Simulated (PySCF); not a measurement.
**C12H7ClN2: NMR shifts at several levels of theory**

Aim: compute the NMR shifts of C12H7ClN2 (`Clc1ccc2ccc3cccnc3c2n1`) at several levels, and see how far they spread and what each costs.

Computed with PySCF 2.14.0, with density-fitted response routines of our own, on a single molecule in the gas phase. Atoms count from 0, in the outputs and in this text.

## (1) The molecule as given

22 atoms, charge 0, multiplicity 1; geometry from: GFN2-xTB.

Bonds of the start (Å): Cl0–C1 1.72, C1–C2 1.40, C2–C3 1.37, C3–C4 1.41, C4–C5 1.42, C5–C6 1.35, C6–C7 1.42, C7–C8 1.41, C8–C9 1.37, C9–C10 1.40, C10–N11 1.31, N11–C12 1.34, C12–C13 1.44, C13–N14 1.34, N14–C1 1.30, C13–C4 1.42, C12–C7 1.42, C2–H15 1.08, C3–H16 1.08, C5–H17 1.08, C6–H18 1.08, C8–H19 1.08, C9–H20 1.08, C10–H21 1.08.

## (2) Geometry optimisation at PBE0-D3(BJ)/def2-SVP

What the job is given:

```
{"job": {"xc": "PBE0", "basis": "def2-SVP", "d3": "d3bj", "grid": 1, "kind": "geom"}, "charge": 0, "multiplicity": 1}
Cl     3.340900     1.913910    -0.163600
C      2.277050     0.566660    -0.057980
C      2.820690    -0.724730     0.029040
C      1.939630    -1.771680     0.108300
C      0.554260    -1.523910     0.100440
C     -0.408610    -2.567500     0.178960
C     -1.734290    -2.290100     0.172150
C     -2.199710    -0.948560     0.084470
C     -3.567480    -0.624590     0.077180
C     -3.945880     0.691570    -0.009920
C     -2.943020     1.668110    -0.090150
N     -1.664640     1.398310    -0.085310
C     -1.275490     0.122170     0.001020
C      0.131920    -0.175790     0.010990
N      1.004280     0.835080    -0.065840
H      3.888620    -0.869360     0.032500
H      2.296360    -2.789830     0.177910
H     -0.054730    -3.586580     0.243900
H     -2.467060    -3.082350     0.233790
H     -4.301390    -1.416610     0.141750
H     -4.986900     0.976360    -0.017310
H     -3.199650     2.717300    -0.161130
```

Output:

```text
step   0  E = -1029.87587556  max force = 0.009505
step   1  E = -1029.87751242  max force = 0.004506
step   2  E = -1029.87751071  max force = 0.006560
step   3  E = -1029.87771293  max force = 0.002073
step   4  E = -1029.87770248  max force = 0.001590
step   5  E = -1029.87773687  max force = 0.000460
step   6  E = -1029.87773382  max force = 0.000901
step   7  E = -1029.87773994  max force = 0.000234
optimisation converged
```

Run time: 3.9 min. Hardware: 8 threads of Intel Xeon Platinum 8488C (Sapphire Rapids), shared host.

Step by step:

```tsv
step	energy from step 0 (eV)	largest force component (eV/Å)
0	0.0000	0.4888
1	-0.0445	0.2317
2	-0.0445	0.3373
3	-0.0500	0.1066
4	-0.0497	0.0818
5	-0.0506	0.0237
6	-0.0506	0.0463
7	-0.0507	0.0120
```

Close pairs (by a distance rule), those that changed most:

```tsv
bond	before (Å)	after (Å)	change (Å)
Cl0–C1	1.720	1.739	+0.019
C10–H21	1.082	1.097	+0.015
C12–C13	1.439	1.453	+0.014
C9–H20	1.079	1.092	+0.013
C2–H15	1.078	1.090	+0.013
C5–H17	1.081	1.093	+0.012
C3–H16	1.081	1.093	+0.012
C6–H18	1.081	1.093	+0.012
```

The end geometry stands in the next job.

```tsv
at the end point	value
point group (found at 0.08 Å tolerance)	Cs
rotational constants (GHz, main isotopes)	1.107, 0.377, 0.281
dipole moment (D)	4.62
```

## (3) Shielding tensors: PBE0/pcSseg-1

What the job is given:

```
{"job": {"kind": "nmr", "xc": "PBE0", "basis": "pcSseg-1", "pop": false}, "charge": 0, "multiplicity": 1}
Cl     3.400607     1.908005    -0.152907
C      2.289601     0.573727    -0.053911
C      2.836380    -0.726613     0.027870
C      1.949444    -1.773994     0.106048
C      0.558659    -1.524685     0.101603
C     -0.408549    -2.575788     0.179809
C     -1.740544    -2.296900     0.171119
C     -2.207353    -0.946658     0.083972
C     -3.581041    -0.624169     0.070996
C     -3.963212     0.696175    -0.014990
C     -2.956941     1.680968    -0.086277
N     -1.670216     1.413196    -0.076422
C     -1.281544     0.130281     0.005888
C      0.139935    -0.170708     0.014833
N      1.019923     0.843364    -0.060263
H      3.916693    -0.873081     0.027724
H      2.311359    -2.803389     0.171943
H     -0.055390    -3.607899     0.246765
H     -2.477877    -3.101458     0.230969
H     -4.322149    -1.425951     0.129398
H     -5.016465     0.983975    -0.028004
H     -3.236463     2.739484    -0.155004
```

Level: GIAO PBE0/pcSseg-1 NMR shielding, non-relativistic, gas phase.

Output:

```text
coarse grid: 21120 points
cycle   1  E = -1030.1558661469  dE =  3.120e+00  |g| = 4.969e-01  |ddm| = 5.381e+00
cycle   2  E = -1030.1160171243  dE =  3.985e-02  |g| = 6.891e-01  |ddm| = 2.013e+00
cycle   3  E = -1030.2178383657  dE = -1.018e-01  |g| = 1.228e-01  |ddm| = 9.872e-01
cycle   4  E = -1030.2204837806  dE = -2.645e-03  |g| = 6.387e-02  |ddm| = 1.722e-01
cycle   5  E = -1030.2214164240  dE = -9.326e-04  |g| = 2.287e-02  |ddm| = 1.022e-01
cycle   6  E = -1030.2215598743  dE = -1.435e-04  |g| = 5.589e-03  |ddm| = 3.847e-02
cycle   7  E = -1030.2215664090  dE = -6.535e-06  |g| = 2.214e-03  |ddm| = 8.025e-03
final grid: 205832 points
cycle   8  E = -1030.3052892532  dE = -6.096e-05  |g| = 8.891e-03  |ddm| = 8.563e-02
cycle   9  E = -1030.3052712535  dE =  1.800e-05  |g| = 1.231e-02  |ddm| = 2.872e-02
cycle  10  E = -1030.3053073874  dE = -3.613e-05  |g| = 3.009e-03  |ddm| = 1.812e-02
cycle  11  E = -1030.3053096850  dE = -2.298e-06  |g| = 5.956e-04  |ddm| = 4.595e-03
cycle  12  E = -1030.3053097671  dE = -8.206e-08  |g| = 2.123e-04  |ddm| = 9.944e-04
cycle  13  E = -1030.3053097777  dE = -1.058e-08  |g| = 7.610e-05  |ddm| = 3.111e-04
cycle  14  E = -1030.3053097790  dE = -1.306e-09  |g| = 2.491e-05  |ddm| = 1.032e-04
cycle  15  E = -1030.3053097791  dE = -1.437e-10  |g| = 8.610e-06  |ddm| = 3.449e-05
converged SCF energy = -1030.3053097791

GIAO shielding tensors (ppm)
atom      isotropic    diamagn.    paramagn.     s11        s22        s33       span
  0 Cl     622.079    1145.765    -523.685    413.465    460.158    992.615    579.150
  1 C       23.734     249.094    -225.360    -68.014     52.681     86.536    154.550
  2 C       54.798     255.642    -200.844    -44.929     57.016    152.307    197.236
  3 C       41.475     245.129    -203.654    -60.815     26.444    158.796    219.611
  4 C       54.330     260.995    -206.665    -25.673     -1.689    190.351    216.024
  5 C       53.124     250.715    -197.591    -47.685     49.276    157.783    205.468
  6 C       51.982     251.609    -199.627    -47.985     47.919    156.012    203.998
  7 C       52.327     261.067    -208.740    -31.185     -1.965    190.129    221.314
  8 C       43.830     242.690    -198.860    -61.139     27.898    164.732    225.871
  9 C       56.513     259.729    -203.217    -55.445     51.579    173.404    228.848
 10 C       28.909     248.480    -219.571    -78.377     22.284    142.821    221.198
 11 N      -96.804     325.624    -422.428   -439.408   -155.210    304.204    743.613
 12 C       34.489     246.629    -212.139    -47.585     -1.705    152.759    200.343
 13 C       34.130     247.207    -213.077    -42.998     -0.767    146.156    189.155
 14 N      -77.047     331.504    -408.552   -367.338   -125.918    262.114    629.452
 15 H       23.663      29.461      -5.799     18.659     23.737     28.592      9.934
 16 H       23.136      30.573      -7.437     18.233     23.656     27.519      9.287
 17 H       23.411      30.754      -7.344     18.245     24.384     27.604      9.360
 18 H       23.380      30.816      -7.436     18.250     24.352     27.538      9.288
 19 H       23.030      29.474      -6.444     18.134     23.305     27.652      9.518
 20 H       23.633      27.177      -3.544     19.960     23.726     27.214      7.254
 21 H       21.841      28.684      -6.844     16.476     22.942     26.105      9.629
```

It took 1.7 min on 8 threads of Intel Xeon Platinum 8488C (Sapphire Rapids), shared host.

The references, computed at this level on geometries of the same kind, shield at (ppm): ¹H TMS 31.27, ¹³C TMS 184.4, ¹⁵N NH3 265.7, ³⁵Cl HCl 943. Their shielding less the atom's gives the shift. The references are single molecules in the gas phase, so shifts against H2O, NH3, PH3, H3PO4 or CFCl3 are not on the usual liquid scales and can be off by tens of ppm.

```tsv
atoms	environment	σ (ppm)	δ (ppm)	δ scaled to CDCl3
C1	aromatic carbon bearing chlorine	23.7	160.7	155.5
C10	aromatic CH next to a ring nitrogen	28.9	155.5	150.5
C13	ring-fusion aromatic carbon	34.1	150.3	145.4
C12	ring-fusion aromatic carbon	34.5	149.9	145.1
C3	aromatic CH	41.5	142.9	138.3
C8	aromatic CH	43.8	140.6	136.0
C6	aromatic CH	52.0	132.4	128.1
C7	ring-fusion aromatic carbon	52.3	132.1	127.7
C5	aromatic CH	53.1	131.3	127.0
C4	ring-fusion aromatic carbon	54.3	130.1	125.8
C2	aromatic CH	54.8	129.6	125.3
C9	aromatic CH	56.5	127.9	123.7
H21	hydrogen on an aromatic CH next to a ring nitrogen	21.84	9.43	9.15
H19	hydrogen on an aromatic CH	23.03	8.24	8.02
H16	hydrogen on an aromatic CH	23.14	8.13	7.92
H18	hydrogen on an aromatic CH	23.38	7.89	7.69
H17	hydrogen on an aromatic CH	23.41	7.86	7.66
H20	hydrogen on an aromatic CH	23.63	7.63	7.45
H15	hydrogen on an aromatic CH	23.66	7.60	7.42
Cl0	chlorine bonded to C	622	321	–
N11	pyridine-type ring nitrogen	-96.8	362.5	–
N14	pyridine-type ring nitrogen	-77.0	342.7	–
```

The scaled column applies a straight-line fit of computed shieldings to shifts measured in CDCl3, with any fitted terms for Cl, Br or S neighbours (root-mean-square error 0.21 ppm for H, 2.0 ppm for C).

Ring of atoms C1, C2, C3, C4, C13, N14: NICS(0) -8.3, NICS(1) -11.2, NICS(1)zz -26.5 ppm (means of both faces).

Ring of atoms C4, C5, C6, C7, C12, C13: NICS(0) -5.9, NICS(1) -9.4, NICS(1)zz -21.4 ppm (means of both faces).

Ring of atoms C7, C8, C9, C10, N11, C12: NICS(0) -8.1, NICS(1) -11.9, NICS(1)zz -29.2 ppm (means of both faces).

## (4) Shielding tensors: PBE/pcSseg-1

Settings changed since step 3:

```diff
@@ -1,2 +1,2 @@
-{"job": {"kind": "nmr", "xc": "PBE0", "basis": "pcSseg-1", "pop": false}, "charge": 0, "multiplicity": 1}
+{"job": {"kind": "nmr", "xc": "PBE", "basis": "pcSseg-1", "pop": false}, "charge": 0, "multiplicity": 1}
 Cl     3.400607     1.908005    -0.152907
```

Method: GIAO PBE/pcSseg-1 NMR shielding, non-relativistic, gas phase.

Output:

```text
coarse grid: 21120 points
cycle   1  E = -1030.0350783313  dE =  2.485e+00  |g| = 6.095e-01  |ddm| = 5.483e+00
cycle   2  E = -1029.8891581773  dE =  1.459e-01  |g| = 9.952e-01  |ddm| = 2.525e+00
cycle   3  E = -1030.1150030948  dE = -2.258e-01  |g| = 2.808e-01  |ddm| = 1.509e+00
cycle   4  E = -1030.1327879520  dE = -1.778e-02  |g| = 9.729e-02  |ddm| = 3.722e-01
cycle   5  E = -1030.1347680176  dE = -1.980e-03  |g| = 4.463e-02  |ddm| = 1.666e-01
cycle   6  E = -1030.1353015850  dE = -5.336e-04  |g| = 1.369e-02  |ddm| = 7.672e-02
cycle   7  E = -1030.1353420116  dE = -4.043e-05  |g| = 6.194e-03  |ddm| = 2.129e-02
cycle   8  E = -1030.1353505842  dE = -8.573e-06  |g| = 2.476e-03  |ddm| = 1.150e-02
final grid: 205832 points
cycle   9  E = -1030.2504025344  dE = -7.565e-05  |g| = 1.474e-02  |ddm| = 1.172e-01
cycle  10  E = -1030.2502816784  dE =  1.209e-04  |g| = 2.467e-02  |ddm| = 6.202e-02
cycle  11  E = -1030.2504436618  dE = -1.620e-04  |g| = 8.443e-03  |ddm| = 4.532e-02
cycle  12  E = -1030.2504638112  dE = -2.015e-05  |g| = 1.396e-03  |ddm| = 1.121e-02
cycle  13  E = -1030.2504642516  dE = -4.404e-07  |g| = 4.504e-04  |ddm| = 2.211e-03
cycle  14  E = -1030.2504642907  dE = -3.904e-08  |g| = 2.211e-04  |ddm| = 7.087e-04
cycle  15  E = -1030.2504643035  dE = -1.283e-08  |g| = 4.941e-05  |ddm| = 3.221e-04
cycle  16  E = -1030.2504643041  dE = -5.507e-10  |g| = 2.014e-05  |ddm| = 7.992e-05
converged SCF energy = -1030.2504643041

GIAO shielding tensors (ppm)
atom      isotropic    diamagn.    paramagn.     s11        s22        s33       span
  0 Cl     578.069    1145.920    -567.851    366.092    421.398    946.717    580.625
  1 C       19.558     250.656    -231.098    -61.583     47.066     73.191    134.774
  2 C       52.437     254.212    -201.776    -42.497     54.728    145.079    187.576
  3 C       40.071     243.976    -203.904    -56.942     25.894    151.262    208.204
  4 C       51.981     260.417    -208.436    -24.939     -4.056    184.939    209.879
  5 C       50.016     250.157    -200.141    -45.765     44.727    151.086    196.851
  6 C       49.107     250.828    -201.721    -45.279     43.641    148.959    194.238
  7 C       49.984     260.555    -210.571    -30.282     -4.385    184.620    214.903
  8 C       42.456     241.060    -198.604    -57.628     26.820    158.176    215.804
  9 C       54.426     258.229    -203.803    -53.177     49.272    167.183    220.360
 10 C       27.101     249.203    -222.102    -74.889     21.416    134.776    209.665
 11 N      -94.303     326.415    -420.718   -433.845   -147.214    298.151    731.997
 12 C       32.854     248.309    -215.456    -43.698     -3.401    145.661    189.359
 13 C       32.103     248.686    -216.583    -39.360     -2.061    137.730    177.090
 14 N      -72.154     332.487    -404.641   -352.292   -118.518    254.350    606.642
 15 H       23.744      29.440      -5.696     18.969     23.614     28.649      9.680
 16 H       23.294      30.722      -7.429     18.704     23.598     27.579      8.875
 17 H       23.470      30.925      -7.455     18.692     24.147     27.571      8.879
 18 H       23.466      30.848      -7.382     18.736     24.191     27.471      8.735
 19 H       23.165      29.588      -6.422     18.550     23.220     27.725      9.176
 20 H       23.747      27.124      -3.377     20.352     23.638     27.251      6.898
 21 H       21.835      28.690      -6.855     16.611     22.739     26.155      9.544
```

Run time: 66 s. Hardware: 8 threads of Intel Xeon Platinum 8488C (Sapphire Rapids), shared host.

Key values: δ C1 160.5, C10 152.9, C13 147.9, C12 147.2, H21 9.36, H19 8.03 ppm.

(Part 1 of 2 ends here.)
